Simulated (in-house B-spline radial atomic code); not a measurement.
**Ra³⁺ in a hard spherical wall**

Aim: energy and levels of Ra³⁺ squeezed by an impenetrable sphere of shrinking radius. More than one configuration is followed.

The numbers are computed with in-house B-spline radial atomic code version 1 (non-relativistic r2SCAN, spin-polarised, spherical fractional occupations, point nucleus, basis-set limit), except any that are marked as measured or tabulated.

### 1 Starting point

| Property | Result |
| --- | --- |
| element | radium (Z = 88) |
| charge | +3 |
| electrons | 85 |
| configuration | [Xe] 4f14 5d10 6s2 6p5 |
| Hamiltonian | non-relativistic |
| nucleus | point |

Outer shells as boxes (Hund's rule):

[Xe] 4f14 5d10 6s2 6p5
```
[Xe] core
4f [↑↓][↑↓][↑↓][↑↓][↑↓][↑↓][↑↓]
5d [↑↓][↑↓][↑↓][↑↓][↑↓]
6s [↑↓]
6p [↑↓][↑↓][↑ ]
```

Where spins are not typed, each open shell is filled with up spins first.

### 2 Reference run without a wall

Settings of the run:

```ini
Z = 88
electrons = 85.0
configuration = [Xe] 4f14 5d10 6s2 6p5
hamiltonian = nr
method = r2scan
spin_polarised = True
```

Main fields of the result record, rounded:

```text
{
  "status": "converged",
  "scf [iteration, energy, orbital gradient]": [
    [1, -23097.067954, 0.189],
    [2, -23097.0815484, 0.00351],
    [3, -23097.0816515, 0.00125],
    [4, -23097.0816554, 0.000597],
    [5, -23097.0816565, 4.95e-05],
    [6, -23097.0816565, 9.56e-06],
    [7, -23097.0816565, 3.3e-06],
    [8, -23097.0816565, 1.19e-06],
    [9, -23097.0816565, 1.78e-07]
  ],
  "energy [hartree]": {"total": -23097.0816565, "kinetic": 23092.2504718, "nuclear": -54755.1607923, "coulomb": 8971.04043269, "xc": -405.211768778},
  "orbitals [hartree, bohr; first row names the columns]": [
    ["name", "occ", "eps", "<r>", "<r^2>", "<1/r>", "r_max", "density_at_nucleus", "spin_orbit_zeta"],
    ["1s up", 1.0, -3369.2095, 0.017192, 0.00039487, 87.436, 0.011413, 214180.0, "-"],
    ["1s down", 1.0, -3369.2077, 0.017192, 0.00039487, 87.436, 0.011413, 214180.0, "-"],
    ["2s up", 1.0, -579.97485, 0.072071, 0.0060853, 20.701, 0.061809, 23988.0, "-"],
    ["2s down", 1.0, -579.97464, 0.072071, 0.0060853, 20.701, 0.061809, 23988.0, "-"],
    ["2p up", 3.0, -559.93567, 0.060826, 0.0044759, 20.73, 0.047889, "-", 55.932],
    ["2p down", 3.0, -559.93455, 0.060826, 0.0044759, 20.73, 0.047889, "-", 55.932],
    ["3s up", 1.0, -144.37503, 0.18003, 0.036918, 8.1232, 0.16749, 5515.3, "-"],
    ["3s down", 1.0, -144.37464, 0.18003, 0.036918, 8.1232, 0.1675, 5515.2, "-"],
    ["3p up", 3.0, -134.70298, 0.17101, 0.033787, 8.0758, 0.15716, "-", 12.512],
    ["3p down", 3.0, -134.70212, 0.17101, 0.033787, 8.0758, 0.15716, "-", 12.511],
    ["3d up", 5.0, -116.66811, 0.14859, 0.025719, 8.0127, 0.12295, "-", 2.0595],
    ["3d down", 5.0, -116.66716, 0.14859, 0.025719, 8.0127, 0.12295, "-", 2.0595],
    ["4s up", 1.0, -35.915936, 0.38729, 0.16872, 3.6426, 0.3676, 1445.5, "-"],
    ["4s down", 1.0, -35.914517, 0.38729, 0.16871, 3.6425, 0.3676, 1445.4, "-"],
    ["4p up", 3.0, -31.50514, 0.38803, 0.17055, 3.5579, 0.365, "-", 3.14],
    ["4p down", 3.0, -31.503472, 0.38802, 0.17054, 3.558, 0.36501, "-", 3.1399],
    ["4d up", 5.0, -23.32921, 0.38722, 0.1723, 3.3935, 0.35387, "-", 0.46548],
    ["4d down", 5.0, -23.327362, 0.38721, 0.17228, 3.3936, 0.35388, "-", 0.4655],
    ["5s up", 1.0, -8.1557204, 0.82104, 0.75216, 1.6362, 0.77233, 339.89, "-"],
    ["5s down", 1.0, -8.1518143, 0.82121, 0.75236, 1.6355, 0.77256, 339.49, "-"],
    ["5p up", 3.0, -6.5211625, 0.86268, 0.83433, 1.5436, 0.80095, "-", 0.683],
    ["5p down", 3.0, -6.5175481, 0.86264, 0.83402, 1.5432, 0.80121, "-", 0.68239],
    ["4f up", 7.0, -12.132781, 0.38069, 0.17021, 3.1298, 0.30526, "-", 0.090656],
    ["4f down", 7.0, -12.130816, 0.38066, 0.17018, 3.1299, 0.30526, "-", 0.090666],
    ["5d up", 5.0, -3.7202733, 0.98357, 1.0996, 1.3327, 0.87692, "-", 0.080767],
    ["5d down", 5.0, -3.7151015, 0.98202, 1.0954, 1.3341, 0.87703, "-", 0.080895],
    ["6s up", 1.0, -1.8899338, 1.8481, 3.7969, 0.6927, 1.6989, 62.864, "-"],
    ["6s down", 1.0, -1.8532995, 1.8491, 3.8043, 0.69335, 1.6978, 63.241, "-"],
    ["6p up", 3.0, -1.4408906, 2.0491, 4.6776, 0.62024, 1.8642, "-", 0.11122],
    ["6p down", 2.0, -1.4048908, 2.0548, 4.7082, 0.61893, 1.8639, "-", 0.11085]
  ],
  "sum_r [bohr^k]": {"-1": 622.2177, "1": 46.32024, "2": 54.57533},
  "density_at_nucleus [bohr^-3]": 491053.7,
  "spin_density_at_nucleus [bohr^-3]": 0.034882,
  "mass_velocity [hartree]": -5141.375,
  "darwin [hartree]": 3614.616
}
```

It took 0.24 s on 1 thread, shared host.

Meta-GGA runs start from a PBE run whose iterations are not counted.

### 3 Wall at 5.74 bohr, configuration [Xe] 4f14 5d10 6s2 6p5

Changes to the settings of step 2:

```diff
@@ -6 +6,2 @@
 spin_polarised = True
+wall_radius = 5.74
```

From the record:

```text
{
  "status": "converged",
  "scf [iteration, energy, orbital gradient]": [
    [1, -23097.0664446, 0.189],
    [2, -23097.0800349, 0.00351],
    [3, -23097.0801386, 0.00125],
    [4, -23097.0801425, 0.000597],
    [5, -23097.0801436, 4.26e-05],
    [6, -23097.0801437, 9.29e-06],
    [7, -23097.0801437, 3.35e-06],
    [8, -23097.0801437, 1.22e-06],
    [9, -23097.0801437, 1.46e-07]
  ],
  "energy [hartree]": {"total": -23097.0801437, "kinetic": 23092.2724106, "nuclear": -54755.3303686, "coulomb": 8971.1925921, "xc": -405.214777801},
  "orbitals [hartree, bohr; first row names the columns]": [
    ["name", "occ", "eps", "<r>"],
    ["1s up", 1.0, -3369.2076, 0.017192],
    ["1s down", 1.0, -3369.2058, 0.017192],
    ["2s up", 1.0, -579.97296, 0.072071],
    ["2s down", 1.0, -579.97275, 0.072071],
    ["2p up", 3.0, -559.93378, 0.060826],
    ["2p down", 3.0, -559.93266, 0.060826],
    ["3s up", 1.0, -144.37316, 0.18003],
    ["3s down", 1.0, -144.37277, 0.18003],
    ["3p up", 3.0, -134.70111, 0.17101],
    ["3p down", 3.0, -134.70026, 0.17101],
    ["3d up", 5.0, -116.66624, 0.14859],
    ["3d down", 5.0, -116.66529, 0.14859],
    ["4s up", 1.0, -35.914094, 0.38729],
    ["4s down", 1.0, -35.912674, 0.38729],
    ["4p up", 3.0, -31.503298, 0.38803],
    ["4p down", 3.0, -31.50163, 0.38802],
    ["4d up", 5.0, -23.32737, 0.38722],
    ["4d down", 5.0, -23.32552, 0.38721],
    ["5s up", 1.0, -8.1539582, 0.82104],
    ["5s down", 1.0, -8.1500498, 0.82122],
    ["5p up", 3.0, -6.5194104, 0.86269],
    ["5p down", 3.0, -6.5157937, 0.86265],
    ["4f up", 7.0, -12.130941, 0.38069],
    ["4f down", 7.0, -12.128974, 0.38066],
    ["5d up", 5.0, -3.7185599, 0.98359],
    ["5d down", 5.0, -3.7133838, 0.98204],
    ["6s up", 1.0, -1.8886239, 1.8479],
    ["6s down", 1.0, -1.8519947, 1.8488],
    ["6p up", 3.0, -1.4394497, 2.0464],
    ["6p down", 2.0, -1.4034179, 2.0517]
  ],
  "sum_r [bohr^k]": {"-1": 622.2197, "1": 46.30564, "2": 54.47779},
  "energy_minus_base [hartree]": 0.00151284245
}
```

It took 0.12 s on 1 thread, shared host.

energy_minus_base is the energy less that of the reference run.

### 4 Wall at 3.28 bohr, configuration [Xe] 4f14 5d10 6s2 6p5

Changes to the settings of step 3:

```diff
@@ -6,2 +6,2 @@
 spin_polarised = True
-wall_radius = 5.74
+wall_radius = 3.28
```

From the record:

```text
{
  "status": "converged",
  "scf [iteration, energy, orbital gradient]": [
    [1, -23096.2749101, 0.19],
    [2, -23096.2884245, 0.0035],
    [3, -23096.2885084, 0.00126],
    [4, -23096.2885113, 0.000597],
    [5, -23096.288512, 2.25e-05],
    [6, -23096.288512, 7.64e-06],
    [7, -23096.288512, 2.89e-06],
    [8, -23096.288512, 9.02e-07],
    [9, -23096.288512, 7.05e-08]
  ],
  "energy [hartree]": {"total": -23096.2885121, "kinetic": 23097.5531757, "nuclear": -54781.4615919, "coulomb": 8993.27892674, "xc": -405.659022548},
  "orbitals [hartree, bohr; first row names the columns]": [
    ["name", "occ", "eps", "<r>"],
    ["1s up", 1.0, -3368.9145, 0.017192],
    ["1s down", 1.0, -3368.9122, 0.017192],
    ["2s up", 1.0, -579.68863, 0.072072],
    ["2s down", 1.0, -579.68836, 0.072072],
    ["2p up", 3.0, -559.64862, 0.060826],
    ["2p down", 3.0, -559.64722, 0.060827],
    ["3s up", 1.0, -144.09455, 0.18003],
    ["3s down", 1.0, -144.09406, 0.18003],
    ["3p up", 3.0, -134.42229, 0.17101],
    ["3p down", 3.0, -134.42123, 0.17101],
    ["3d up", 5.0, -116.38686, 0.14859],
    ["3d down", 5.0, -116.38567, 0.14859],
    ["4s up", 1.0, -35.642446, 0.38733],
    ["4s down", 1.0, -35.640681, 0.38732],
    ["4p up", 3.0, -31.231771, 0.38808],
    ["4p down", 3.0, -31.229695, 0.38807],
    ["4d up", 5.0, -23.055981, 0.38729],
    ["4d down", 5.0, -23.053679, 0.38727],
    ["5s up", 1.0, -7.9045077, 0.82208],
    ["5s down", 1.0, -7.8996322, 0.82227],
    ["5p up", 3.0, -6.2727386, 0.86446],
    ["5p down", 3.0, -6.2681666, 0.8644],
    ["4f up", 7.0, -11.859685, 0.38084],
    ["4f down", 7.0, -11.857233, 0.3808],
    ["5d up", 5.0, -3.482268, 0.98895],
    ["5d down", 5.0, -3.4757417, 0.98718],
    ["6s up", 1.0, -1.6744718, 1.7428],
    ["6s down", 1.0, -1.635213, 1.7418],
    ["6p up", 3.0, -1.1737506, 1.8343],
    ["6p down", 2.0, -1.1338838, 1.834]
  ],
  "sum_r [bohr^k]": {"-1": 622.5166, "1": 45.09008, "2": 48.60045},
  "energy_minus_base [hartree]": 0.793144454
}
```

Wall time 0.12 s (1 thread, shared host).

### 5 Wall at 1.27 bohr, configuration [Xe] 4f14 5d10 6s2 6p5

Changes to the settings of step 4:

```diff
@@ -6,2 +6,2 @@
 spin_polarised = True
-wall_radius = 3.28
+wall_radius = 1.27
```

From the record:

```text
{
  "status": "converged",
  "scf [iteration, energy, orbital gradient]": [
    [1, -22943.2981105, 0.2],
    [2, -22943.3161294, 0.00318],
    [3, -22943.3161455, 0.00164],
    [4, -22943.3161475, 0.000853],
    [5, -22943.3161482, 3.83e-05],
    [6, -22943.3161482, 8.05e-06],
    [7, -22943.3161482, 3.29e-06],
    [8, -22943.3161482, 9.63e-08]
  ],
  "energy [hartree]": {"total": -22943.3161482, "kinetic": 23605.8096759, "nuclear": -55769.6929372, "coulomb": 9642.31725341, "xc": -421.75014031},
  "orbitals [hartree, bohr; first row names the columns]": [
    ["name", "occ", "eps", "<r>"],
    ["1s up", 1.0, -3357.9579, 0.017193],
    ["1s down", 1.0, -3357.9349, 0.017193],
    ["2s up", 1.0, -569.52014, 0.072109],
    ["2s down", 1.0, -569.51613, 0.072109],
    ["2p up", 3.0, -549.34814, 0.060863],
    ["2p down", 3.0, -549.33302, 0.060863],
    ["3s up", 1.0, -134.86248, 0.18039],
    ["3s down", 1.0, -134.85659, 0.18039],
    ["3p up", 3.0, -125.13945, 0.1714],
    ["3p down", 3.0, -125.12795, 0.1714],
    ["3d up", 5.0, -106.96736, 0.14902],
    ["3d down", 5.0, -106.95449, 0.14902],
    ["4s up", 1.0, -27.556005, 0.39289],
    ["4s down", 1.0, -27.541321, 0.39285],
    ["4p up", 3.0, -23.16084, 0.39479],
    ["4p down", 3.0, -23.143104, 0.39476],
    ["4d up", 5.0, -15.003577, 0.39725],
    ["4d down", 5.0, -14.983762, 0.39721],
    ["5s up", 1.0, -1.214115, 0.74913],
    ["5s down", 1.0, -1.218062, 0.74944],
    ["5p up", 3.0, 0.63238915, 0.75752],
    ["5p down", 3.0, 0.63046494, 0.75767],
    ["4f up", 7.0, -3.8304602, 0.39989],
    ["4f down", 7.0, -3.8100157, 0.39986],
    ["5d up", 5.0, 4.0564552, 0.76817],
    ["5d down", 5.0, 4.0597072, 0.76803],
    ["6s up", 1.0, 16.663503, 0.77338],
    ["6s down", 1.0, 16.778024, 0.77278],
    ["6p up", 3.0, 18.356421, 0.76402],
    ["6p down", 2.0, 18.471685, 0.7636]
  ],
  "sum_r [bohr^k]": {"-1": 633.7465, "1": 35.23874, "2": 22.69188},
  "energy_minus_base [hartree]": 153.765508
}
```

Run time: 0.1 s. Hardware: 1 thread, shared host.

### 6 Wall at 5.74 bohr, configuration [Kr] 4d10 4f14 5s2 5p5 5d10 6s2 6p5 6d1

Settings of the run:

```ini
Z = 88
electrons = 85.0
configuration = [Kr] 4d10 4f14 5s2 5p5 5d10 6s2 6p5 6d1
hamiltonian = nr
method = r2scan
spin_polarised = True
wall_radius = 5.74
```

From the record:

```text
{
  "status": "converged",
  "scf [iteration, energy, orbital gradient]": [
    [1, -23091.2016885, 0.189],
    [2, -23091.2154331, 0.0036],
    [3, -23091.215587, 0.00124],
    [4, -23091.2155923, 0.000621],
    [5, -23091.2155935, 4.47e-05],
    [6, -23091.2155936, 1.47e-05],
    [7, -23091.2155936, 3.39e-06],
    [8, -23091.2155936, 1.52e-06],
    [9, -23091.2155936, 1.37e-07]
  ],
  "energy [hartree]": {"total": -23091.2155936, "kinetic": 23086.4496056, "nuclear": -54709.4703909, "coulomb": 8936.20470541, "xc": -404.399513637},
  "orbitals [hartree, bohr; first row names the columns]": [
    ["name", "occ", "eps", "<r>"],
    ["1s up", 1.0, -3369.7281, 0.017192],
    ["1s down", 1.0, -3369.7151, 0.017192],
    ["2s up", 1.0, -580.46132, 0.072071],
    ["2s down", 1.0, -580.45727, 0.07207],
    ["2p up", 3.0, -560.42711, 0.060825],
    ["2p down", 3.0, -560.41717, 0.060826],
    ["3s up", 1.0, -144.84703, 0.18003],
    ["3s down", 1.0, -144.84362, 0.18002],
    ["3p up", 3.0, -135.1769, 0.17101],
    ["3p down", 3.0, -135.17006, 0.17101],
    ["3d up", 5.0, -117.14362, 0.14858],
    ["3d down", 5.0, -117.13527, 0.14859],
    ["4s up", 1.0, -36.374545, 0.38721],
    ["4s down", 1.0, -36.365003, 0.3872],
    ["4p up", 3.0, -31.964363, 0.38793],
    ["4p down", 3.0, -31.952918, 0.38791],
    ["4d up", 5.0, -23.788853, 0.38708],
    ["4d down", 5.0, -23.775656, 0.38701],
    ["4f up", 7.0, -12.592321, 0.38037],
    ["4f down", 7.0, -12.577633, 0.38013],
    ["5s up", 1.0, -8.5480441, 0.81587],
    ["5s down", 1.0, -8.4780627, 0.81677],
    ["5p up", 3.0, -6.8994695, 0.85538],
    ["5p down", 2.0, -6.8331751, 0.85659],
    ["5d up", 5.0, -4.0599388, 0.96688],
    ["5d down", 5.0, -4.0019871, 0.96854],
    ["6s up", 1.0, -2.0315986, 1.8018],
    ["6s down", 1.0, -1.973051, 1.7958],
    ["6p up", 3.0, -1.5622317, 1.9898],
    ["6p down", 2.0, -1.4985752, 1.9814],
    ["6d up", 1.0, -0.85488378, 2.5066]
  ],
  "sum_r [bohr^k]": {"-1": 621.6985, "1": 47.33701, "2": 58.38628},
  "energy_minus_base [hartree]": 5.86606293
}
```

Run time: 0.13 s. Hardware: 1 thread, shared host.

### 7 Wall at 3.28 bohr, configuration [Kr] 4d10 4f14 5s2 5p5 5d10 6s2 6p5 6d1

Changes to the settings of step 6:

```diff
@@ -6,2 +6,2 @@
 spin_polarised = True
-wall_radius = 5.74
+wall_radius = 3.28
```

From the record:

```text
{
  "status": "converged",
  "scf [iteration, energy, orbital gradient]": [
    [1, -23090.2056023, 0.19],
    [2, -23090.2194166, 0.00359],
    [3, -23090.2195275, 0.00126],
    [4, -23090.2195315, 0.000612],
    [5, -23090.2195325, 3.51e-05],
    [6, -23090.2195325, 1.26e-05],
    [7, -23090.2195325, 4.14e-06],
    [8, -23090.2195325, 7.7e-07]
  ],
  "energy [hartree]": {"total": -23090.2195325, "kinetic": 23092.6862831, "nuclear": -54740.6922537, "coulomb": 8962.73574163, "xc": -404.94930349},
  "orbitals [hartree, bohr; first row names the columns]": [
    ["name", "occ", "eps", "<r>"],
    ["1s up", 1.0, -3369.3758, 0.017192],
    ["1s down", 1.0, -3369.3626, 0.017192],
    ["2s up", 1.0, -580.11762, 0.072071],
    ["2s down", 1.0, -580.11212, 0.072071],
    ["2p up", 3.0, -560.08214, 0.060826],
    ["2p down", 3.0, -560.07097, 0.060826],
    ["3s up", 1.0, -144.51035, 0.18003],
    ["3s down", 1.0, -144.50654, 0.18003],
    ["3p up", 3.0, -134.8399, 0.17101],
    ["3p down", 3.0, -134.83253, 0.17101],
    ["3d up", 5.0, -116.80585, 0.14859],
    ["3d down", 5.0, -116.7965, 0.14859],
    ["4s up", 1.0, -36.047107, 0.38726],
    ["4s down", 1.0, -36.036819, 0.38725],
    ["4p up", 3.0, -31.637131, 0.38799],
    ["4p down", 3.0, -31.624748, 0.38797],
    ["4d up", 5.0, -23.461927, 0.38717],
    ["4d down", 5.0, -23.447435, 0.38709],
    ["4f up", 7.0, -12.265645, 0.38056],
    ["4f down", 7.0, -12.249491, 0.3803],
    ["5s up", 1.0, -8.2498559, 0.81696],
    ["5s down", 1.0, -8.1760745, 0.81805],
    ["5p up", 3.0, -6.6043215, 0.85719],
    ["5p down", 2.0, -6.534617, 0.85859],
    ["5d up", 5.0, -3.7757031, 0.97244],
    ["5d down", 5.0, -3.7146016, 0.97397],
    ["6s up", 1.0, -1.7975242, 1.7227],
    ["6s down", 1.0, -1.7265619, 1.7162],
    ["6p up", 3.0, -1.2881323, 1.8158],
    ["6p down", 2.0, -1.211265, 1.8093],
    ["6d up", 1.0, -0.38610969, 1.957]
  ],
  "sum_r [bohr^k]": {"-1": 622.0533, "1": 45.8327, "2": 50.93164},
  "energy_minus_base [hartree]": 6.86212402
}
```

It took 0.12 s on 1 thread, shared host.

### 8 Wall at 1.27 bohr, configuration [Kr] 4d10 4f14 5s2 5p5 5d10 6s2 6p5 6d1

Changes to the settings of step 7:

```diff
@@ -6,2 +6,2 @@
 spin_polarised = True
-wall_radius = 3.28
+wall_radius = 1.27
```

From the record:

```text
{
  "status": "converged",
  "scf [iteration, energy, orbital gradient]": [
    [1, -22922.587611, 0.198],
    [2, -22922.6076401, 0.00279],
    [3, -22922.6076518, 0.00151],
    [4, -22922.6076542, 0.000795],
    [5, -22922.607655, 4.52e-05],
    [6, -22922.607655, 4.97e-06],
    [7, -22922.607655, 2.66e-06],
    [8, -22922.607655, 2.18e-07]
  ],
  "energy [hartree]": {"total": -22922.607655, "kinetic": 23632.2389619, "nuclear": -55780.6074765, "coulomb": 9647.44706735, "xc": -421.686207778},
  "orbitals [hartree, bohr; first row names the columns]": [
    ["name", "occ", "eps", "<r>"],
    ["1s up", 1.0, -3357.8229, 0.017193],
    ["1s down", 1.0, -3357.7858, 0.017192],
    ["2s up", 1.0, -569.37495, 0.072111],
    ["2s down", 1.0, -569.33561, 0.07211],
    ["2p up", 3.0, -549.19562, 0.060864],
    ["2p down", 3.0, -549.14692, 0.060864],
    ["3s up", 1.0, -134.76039, 0.18043],
    ["3s down", 1.0, -134.742, 0.1804],
    ["3p up", 3.0, -125.035, 0.17143],
    ["3p down", 3.0, -125.0071, 0.17142],
    ["3d up", 5.0, -106.85588, 0.14905],
    ["3d down", 5.0, -106.81605, 0.14905],
    ["4s up", 1.0, -27.516365, 0.39318],
    ["4s down", 1.0, -27.486827, 0.39307],
    ["4p up", 3.0, -23.124554, 0.39513],
    ["4p down", 3.0, -23.086724, 0.39501],
    ["4d up", 5.0, -14.972417, 0.39773],
    ["4d down", 5.0, -14.923524, 0.39755],
    ["4f up", 7.0, -3.80355, 0.40086],
    ["4f down", 7.0, -3.7482832, 0.40041],
    ["5s up", 1.0, -1.2428843, 0.74897],
    ["5s down", 1.0, -1.15414, 0.74976],
    ["5p up", 3.0, 0.60334456, 0.7574],
    ["5p down", 2.0, 0.69181759, 0.75805],
    ["5d up", 5.0, 4.0265654, 0.76811],
    ["5d down", 5.0, 4.115915, 0.76846],
    ["6s up", 1.0, 16.5874, 0.77392],
    ["6s down", 1.0, 16.78663, 0.77253],
    ["6p up", 3.0, 18.279973, 0.76448],
    ["6p down", 2.0, 18.481895, 0.76326],
    ["6d up", 1.0, 21.33301, 0.74431]
  ],
  "sum_r [bohr^k]": {"-1": 633.8705, "1": 35.2463, "2": 22.74053},
  "energy_minus_base [hartree]": 174.474001
}
```

Wall time 0.1 s (1 thread, shared host).

(Part 1 of 2 ends here.)
